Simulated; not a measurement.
# Mn3O4 (Hausmannite): the cost of one run

Method: DFT PBE+U (U_eff = 3.9 eV on Mn 3d), scalar-relativistic, plane waves, PAW.

## 1. Starting point

Symmetry: I4_1/amd, No. 141, tetragonal system. Conventional cell: a = 5.765 Å, b = 5.765 Å, c = 9.442 Å, α = 90.00°, β = 90.00°, γ = 90.00°. Mn (site symmetry -4m2) has 4 O at 2.04 Å as nearest neighbours. Mn (site symmetry 2/m) has 4 O at 1.93 Å as nearest neighbours. Around O (site symmetry m) lie 3 Mn at 1.93 to 2.04 Å.

Coordinates:

```
CELL_PARAMETERS angstrom
-2.88250 2.88250 4.72100
2.88250 -2.88250 4.72100
2.88250 2.88250 -4.72100
ATOMIC_POSITIONS crystal
Mn 0.00000 0.00000 0.00000
Mn 0.75000 0.25000 0.50000
Mn 0.87500 0.62500 0.25000
Mn 0.37500 0.62500 0.25000
Mn 0.37500 0.62500 0.75000
Mn 0.37500 0.12500 0.75000
O 0.60610 0.38390 0.22220
O 0.13390 0.41170 0.27780
O 0.16170 0.38390 0.77780
O 0.13390 0.85610 0.72220
O 0.14390 0.86610 0.27780
O 0.61610 0.39390 0.77780
O 0.58830 0.86610 0.72220
O 0.61610 0.83830 0.22220
```

Starting moments: Mn 4.00 μB.

## 2. First run, at the start cell

input.yaml reads:

```yaml
crystal:
  lattice:
    - [-2.8825, 2.8825, 4.721]
    - [2.8825, -2.8825, 4.721]
    - [2.8825, 2.8825, -4.721]
  atoms:
    - { symbol: Mn, position: [0.0, 0.0, 0.0], spin: 4.0 }
    - { symbol: Mn, position: [0.75, 0.25, 0.5], spin: 4.0 }
    - { symbol: Mn, position: [0.875, 0.625, 0.25], spin: 4.0 }
    - { symbol: Mn, position: [0.375, 0.625, 0.25], spin: 4.0 }
    - { symbol: Mn, position: [0.375, 0.625, 0.75], spin: 4.0 }
    - { symbol: Mn, position: [0.375, 0.125, 0.75], spin: 4.0 }
    - { symbol: O, position: [0.6061, 0.3839, 0.2222] }
    - { symbol: O, position: [0.1339, 0.4117, 0.2778] }
    - { symbol: O, position: [0.1617, 0.3839, 0.7778] }
    - { symbol: O, position: [0.1339, 0.8561, 0.7222] }
    - { symbol: O, position: [0.1439, 0.8661, 0.2778] }
    - { symbol: O, position: [0.6161, 0.3939, 0.7778] }
    - { symbol: O, position: [0.5883, 0.8661, 0.7222] }
    - { symbol: O, position: [0.6161, 0.8383, 0.2222] }
basis:
  ecutwfc: 420
  ecutrho_ratio: 4
kpoints:
  mp_grid: { grid: [4, 4, 4] }
hamiltonian:
  xc: pbe
  hubbard: { sites: [{ species: Mn, l: d, u_eff: 3.9 }] }
scf:
  occupations: { method: gaussian, width: 0.05 }
output:
  forces: true
  stress: true
  eigenvalues: true
  populations: true
  hubbard: { sites: [{ species: Mn, l: d }] }
magnetization:
  spin_polarized: true
```

Launch:

```sh
$ dft run input.yaml --threads 8 --pin off --max-ram 22528MiB --backend cpu --events-out ev --progress --plain --runs-dir out
```

**Question.** How long does this run take on 8 threads of AMD EPYC 7R13 (Zen 3), shared host, and how much memory does it need?

About 9.5 s, with a peak of 1.2 GiB.
